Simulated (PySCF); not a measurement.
# NbI3: ligand-field states, part 2 of 2

PySCF 2.14.0. Atoms count from 0. The steps go on from the part before.

## (5) Ligand-field states: state-averaged CASSCF (pyramidal angle at 105°)

Job settings and geometry (Å):

```
{"job": {"kind": "lf", "basis": {"metal": "x2c-TZVPall", "ligand": "x2c-SVPall"}, "nevpt": true, "reuse": true}, "charge": 0, "metal": "Nb", "open_shell": "d2"}
Nb     0.000000     0.000000     0.000000
I      2.511407     0.000000    -0.672930
I     -1.255704     2.174942    -0.672930
I     -1.255704    -2.174942    -0.672930
```

Level: state-averaged CASSCF of the metal d shell, SC-NEVPT2 on the averaged canonical orbitals, state-interaction spin-orbit coupling.

Output:

```text
basis functions 171, electrons 200, active (2e, 5o)
start from the orbitals of the previous structure
stage 1: DIIS on the effective Fock matrix, level shift 0.30
cycle   1  E = -25152.7829396366  dE = -2.515e+04  max|g| = 3.144e+00
cycle   2  E = -25153.5604015332  dE = -7.775e-01  max|g| = 2.871e-01
cycle   3  E = -25153.6450431036  dE = -8.464e-02  max|g| = 1.134e-01
cycle   4  E = -25153.6598841529  dE = -1.484e-02  max|g| = 3.841e-02
cycle   5  E = -25153.6640683132  dE = -4.184e-03  max|g| = 1.823e-02
cycle   6  E = -25153.6649329680  dE = -8.647e-04  max|g| = 1.128e-02
cycle   7  E = -25153.6652444568  dE = -3.115e-04  max|g| = 6.848e-03
cycle   8  E = -25153.6653540816  dE = -1.096e-04  max|g| = 4.829e-03
cycle   9  E = -25153.6653951549  dE = -4.107e-05  max|g| = 3.273e-03
cycle  10  E = -25153.6654090130  dE = -1.386e-05  max|g| = 2.163e-03
...
cycle  29  E = -25153.6654176235  dE = -2.874e-10  max|g| = 2.925e-05
cycle  30  E = -25153.6654176238  dE = -2.474e-10  max|g| = 2.773e-05
cycle  31  E = -25153.6654176240  dE = -2.183e-10  max|g| = 2.509e-05
cycle  32  E = -25153.6654176242  dE = -1.855e-10  max|g| = 2.271e-05
cycle  33  E = -25153.6654176243  dE = -1.601e-10  max|g| = 2.087e-05
cycle  34  E = -25153.6654176244  dE = -1.091e-10  max|g| = 1.912e-05
cycle  35  E = -25153.6654176246  dE = -1.528e-10  max|g| = 1.712e-05
cycle  36  E = -25153.6654176247  dE = -1.091e-10  max|g| = 1.482e-05
cycle  37  E = -25153.6654176248  dE = -9.459e-11  max|g| = 1.235e-05
cycle  38  E = -25153.6654176249  dE = -6.185e-11  max|g| = 1.053e-05
cycle  39  E = -25153.6654176249  dE = -5.093e-11  max|g| = 9.193e-06
converged average energy = -25153.6654176249

 mult deg   label        CASSCF/cm-1   NEVPT2/cm-1
   3   2   3E                  0.0           0.0
   3   1   3A2              1471.5        3250.4
   1   1   1A1              6754.5        3932.6
   1   2   1E               7455.5        6812.3
   3   2   3E               6759.9        7665.1
   1   2   1E               9572.6        9117.8
   3   1   3A1             11041.3       13309.1
   1   2   1E              14515.0       14017.1
   3   1   3A2             11937.7       14111.7
   3   2   3E              15177.3       15791.3
   1   1   1A1             17150.5       16288.6
   1   2   1E              18900.6       19531.9
   1   1   1A2             20872.9       21241.0
   1   1   1A1             21374.8       21468.7
   3   1   3A2             26683.7       27262.7
   1   2   1E              30909.0       31179.4
   1   1   1A1             39430.4       36499.0

spin-orbit levels / cm-1
      0.00  x1  3E 0.95 3A2 0.03
    205.54  x2  3E 0.98
    219.55  x1  3E 1.00
    299.91  x2  3E 0.99
   3551.50  x2  3A2 0.97
   3599.01  x1  3A2 0.91 1A1 0.07
   4347.13  x1  1A1 0.91 3A2 0.06
   7029.23  x2  1E 0.89 3E 0.09
   7842.76  x1  3E 0.99
   7846.68  x1  3E 0.99
   7960.96  x2  3E 0.97
   8085.66  x2  3E 0.90 1E 0.07
   9412.70  x2  1E 0.96
  13620.57  x2  3A1 0.95
  13624.75  x1  3A1 0.99
  14245.98  x2  1E 0.83 3A2 0.10 3A1 0.04
  14402.12  x1  3A2 0.99
  14473.01  x2  3A2 0.88 1E 0.11
  15985.99  x1  3E 0.73 1A1 0.26
  16023.15  x2  3E 0.96 1E 0.03
  16107.59  x2  3E 0.99
  16240.16  x1  3E 1.00
  16855.98  x1  1A1 0.73 3E 0.26
  19829.89  x2  1E 1.00
  21551.48  x1  1A2 1.00
  21775.24  x1  1A1 1.00
  27581.15  x1  3A2 1.00
  27585.90  x2  3A2 1.00
  31490.15  x2  1E 1.00
  36821.13  x1  1A1 1.00
```

It took 40 s on 1 thread of Arm Neoverse V1, shared host; peak memory 0.57 GiB.

Warnings kept with the result: strongly covalent, metal-shell active space is small for this complex.

In short:

```tsv
quantity	value
spin-orbit constant ζ	328 cm⁻¹
```

Powder susceptibility:

```tsv
T (K)	χT (cm³ K/mol)	μ(eff)
2	0.007	0.23
20	0.066	0.73
100	0.372	1.72
300	0.757	2.46
```

## (6) Ligand-field states: state-averaged CASSCF (pyramidal angle at 110°)

Job settings and geometry (Å):

```
{"job": {"kind": "lf", "basis": {"metal": "x2c-TZVPall", "ligand": "x2c-SVPall"}, "nevpt": true, "reuse": true}, "charge": 0, "metal": "Nb", "open_shell": "d2"}
Nb     0.000000     0.000000     0.000000
I      2.443201     0.000000    -0.889252
I     -1.221600     2.115874    -0.889252
I     -1.221600    -2.115874    -0.889252
```

With the program's defaults for keys left out, this is: state-averaged CASSCF of the metal d shell, SC-NEVPT2 on the averaged canonical orbitals, state-interaction spin-orbit coupling.

Output:

```text
basis functions 171, electrons 200, active (2e, 5o)
start from the orbitals of the previous structure
stage 1: DIIS on the effective Fock matrix, level shift 0.30
cycle   1  E = -25152.7438623464  dE = -2.515e+04  max|g| = 3.240e+00
cycle   2  E = -25153.5541946736  dE = -8.103e-01  max|g| = 2.954e-01
cycle   3  E = -25153.6401150197  dE = -8.592e-02  max|g| = 1.161e-01
cycle   4  E = -25153.6548336456  dE = -1.472e-02  max|g| = 4.014e-02
cycle   5  E = -25153.6589026750  dE = -4.069e-03  max|g| = 1.568e-02
cycle   6  E = -25153.6597428451  dE = -8.402e-04  max|g| = 9.996e-03
cycle   7  E = -25153.6600556000  dE = -3.128e-04  max|g| = 6.637e-03
cycle   8  E = -25153.6601687852  dE = -1.132e-04  max|g| = 5.100e-03
cycle   9  E = -25153.6602115442  dE = -4.276e-05  max|g| = 3.486e-03
cycle  10  E = -25153.6602261662  dE = -1.462e-05  max|g| = 2.266e-03
...
cycle  28  E = -25153.6602352478  dE = -3.565e-10  max|g| = 3.159e-05
cycle  29  E = -25153.6602352480  dE = -2.547e-10  max|g| = 2.908e-05
cycle  30  E = -25153.6602352482  dE = -1.965e-10  max|g| = 2.775e-05
cycle  31  E = -25153.6602352483  dE = -1.164e-10  max|g| = 2.577e-05
cycle  32  E = -25153.6602352484  dE = -7.640e-11  max|g| = 2.471e-05
cycle  33  E = -25153.6602352485  dE = -4.002e-11  max|g| = 2.434e-05
cycle  34  E = -25153.6602352485  dE = -9.095e-11  max|g| = 2.344e-05
cycle  35  E = -25153.6602352488  dE = -2.983e-10  max|g| = 1.896e-05
cycle  36  E = -25153.6602352490  dE = -1.783e-10  max|g| = 1.562e-05
cycle  37  E = -25153.6602352492  dE = -1.819e-10  max|g| = 1.070e-05
cycle  38  E = -25153.6602352493  dE = -7.640e-11  max|g| = 8.152e-06
converged average energy = -25153.6602352493

 mult deg   label        CASSCF/cm-1   NEVPT2/cm-1
   3   2   3E                  0.0           0.0
   3   1   3A2              1281.1        2836.0
   1   1   1A1              7079.4        4386.3
   1   2   1E               7179.3        6507.8
   3   2   3E               6626.5        7599.0
   1   2   1E               9858.7        9182.1
   3   1   3A1             10431.1       12514.9
   1   2   1E              14271.6       13770.5
   3   1   3A2             12176.2       13981.5
   3   2   3E              14757.3       15101.1
   1   1   1A1             16975.9       16079.9
   1   2   1E              18787.5       19099.9
   1   1   1A1             20549.4       20329.5
   1   1   1A2             20332.2       20497.4
   3   1   3A2             24974.8       25471.2
   1   2   1E              29416.4       29535.8
   1   1   1A1             38434.9       35226.1

spin-orbit levels / cm-1
      0.00  x1  3E 0.94 3A2 0.04
    104.91  x2  3E 0.98
    125.81  x2  3E 0.98
    231.78  x1  3E 1.00
   3058.77  x2  3A2 0.96
   3154.73  x1  3A2 0.95 3E 0.04
   4670.80  x1  1A1 0.98
   6655.15  x2  1E 0.92 3E 0.06
   7645.69  x1  3E 0.99
   7652.90  x1  3E 0.99
   7808.73  x2  3E 0.96
   7953.45  x2  3E 0.95 1E 0.03
   9378.10  x2  1E 0.96
  12748.80  x2  3A1 0.97
  12749.55  x1  3A1 0.99
  13888.33  x2  1E 0.84 3A2 0.10 3E 0.05
  14180.12  x1  3A2 0.99
  14260.59  x2  3A2 0.89 1E 0.09
  15262.03  x1  3E 0.90 1A1 0.10
  15323.01  x2  3E 0.94 1E 0.06
  15341.79  x2  3E 0.99
  15409.25  x1  3E 1.00
  16456.85  x1  1A1 0.89 3E 0.10
  19312.18  x2  1E 1.00
  20546.34  x1  1A1 0.99
  20721.65  x1  1A2 1.00
  25712.05  x1  3A2 1.00
  25713.62  x2  3A2 1.00
  29763.47  x2  1E 1.00
  35465.89  x1  1A1 1.00
```

It took 39 s on 1 thread of Arm Neoverse V1, shared host; peak memory 0.58 GiB.

Warnings kept with the result: strongly covalent, metal-shell active space is small for this complex.

Key values:

```tsv
quantity	value
spin-orbit constant ζ	326 cm⁻¹
```

Powder susceptibility:

```tsv
T (K)	χT (cm³ K/mol)	μ(eff)
2	0.009	0.28
20	0.095	0.87
100	0.568	2.13
300	0.806	2.54
```

## (7) The runs side by side

From the NEVPT2 states (cm⁻¹; the spread is that of the fitted one-electron ligand-field levels):

```tsv
step	setting	ground state	next state	orbital spread	Racah B	ζ	μ(eff), 300 K
2	as given	3E''	1A1' at 3341	16682	480	332	2.24
3	pyramidal angle at 95	3E	1A1 at 3407	16461	480	332	2.27
4	pyramidal angle at 100	3E	3A2 at 3584	15846	479	330	2.35
5	pyramidal angle at 105	3E	3A2 at 3250	14929	477	328	2.46
6	pyramidal angle at 110	3E	3A2 at 2836	13854	474	326	2.54
```

## (8) Outcome

What follows sums up all 2 parts.

```
                                                         quantity       value
            spin-orbit constant ζ (step 2, state-averaged CASSCF)    332 cm⁻¹
ground multiplicity, μ(eff) at 300 K (step 2, 3 donors at 2.60 Å)  3, 2.24 μB
ground multiplicity, μ(eff) at 300 K (step 3, 3 donors at 2.60 Å)  3, 2.27 μB
ground multiplicity, μ(eff) at 300 K (step 4, 3 donors at 2.60 Å)  3, 2.35 μB
ground multiplicity, μ(eff) at 300 K (step 5, 3 donors at 2.60 Å)  3, 2.46 μB
ground multiplicity, μ(eff) at 300 K (step 6, 3 donors at 2.60 Å)  3, 2.54 μB
```

In step 2 ζ is 53 % of the free ion's 631 cm⁻¹: an effective value, diluted by mixing with the ligands. In step 2, χT goes from 0.00 at 2 K to 0.63 cm³ K/mol at 300 K, as higher levels fill or mix in. The spread of the ligand-field levels runs from 13854 cm⁻¹ (pyramidal angle at 110) to 16682 cm⁻¹ (as given); μ(eff) at 300 K: 2.24 to 2.54 μB. The bonding is strongly covalent, and an active space of the metal's shell alone is small for it, so these values are rough.
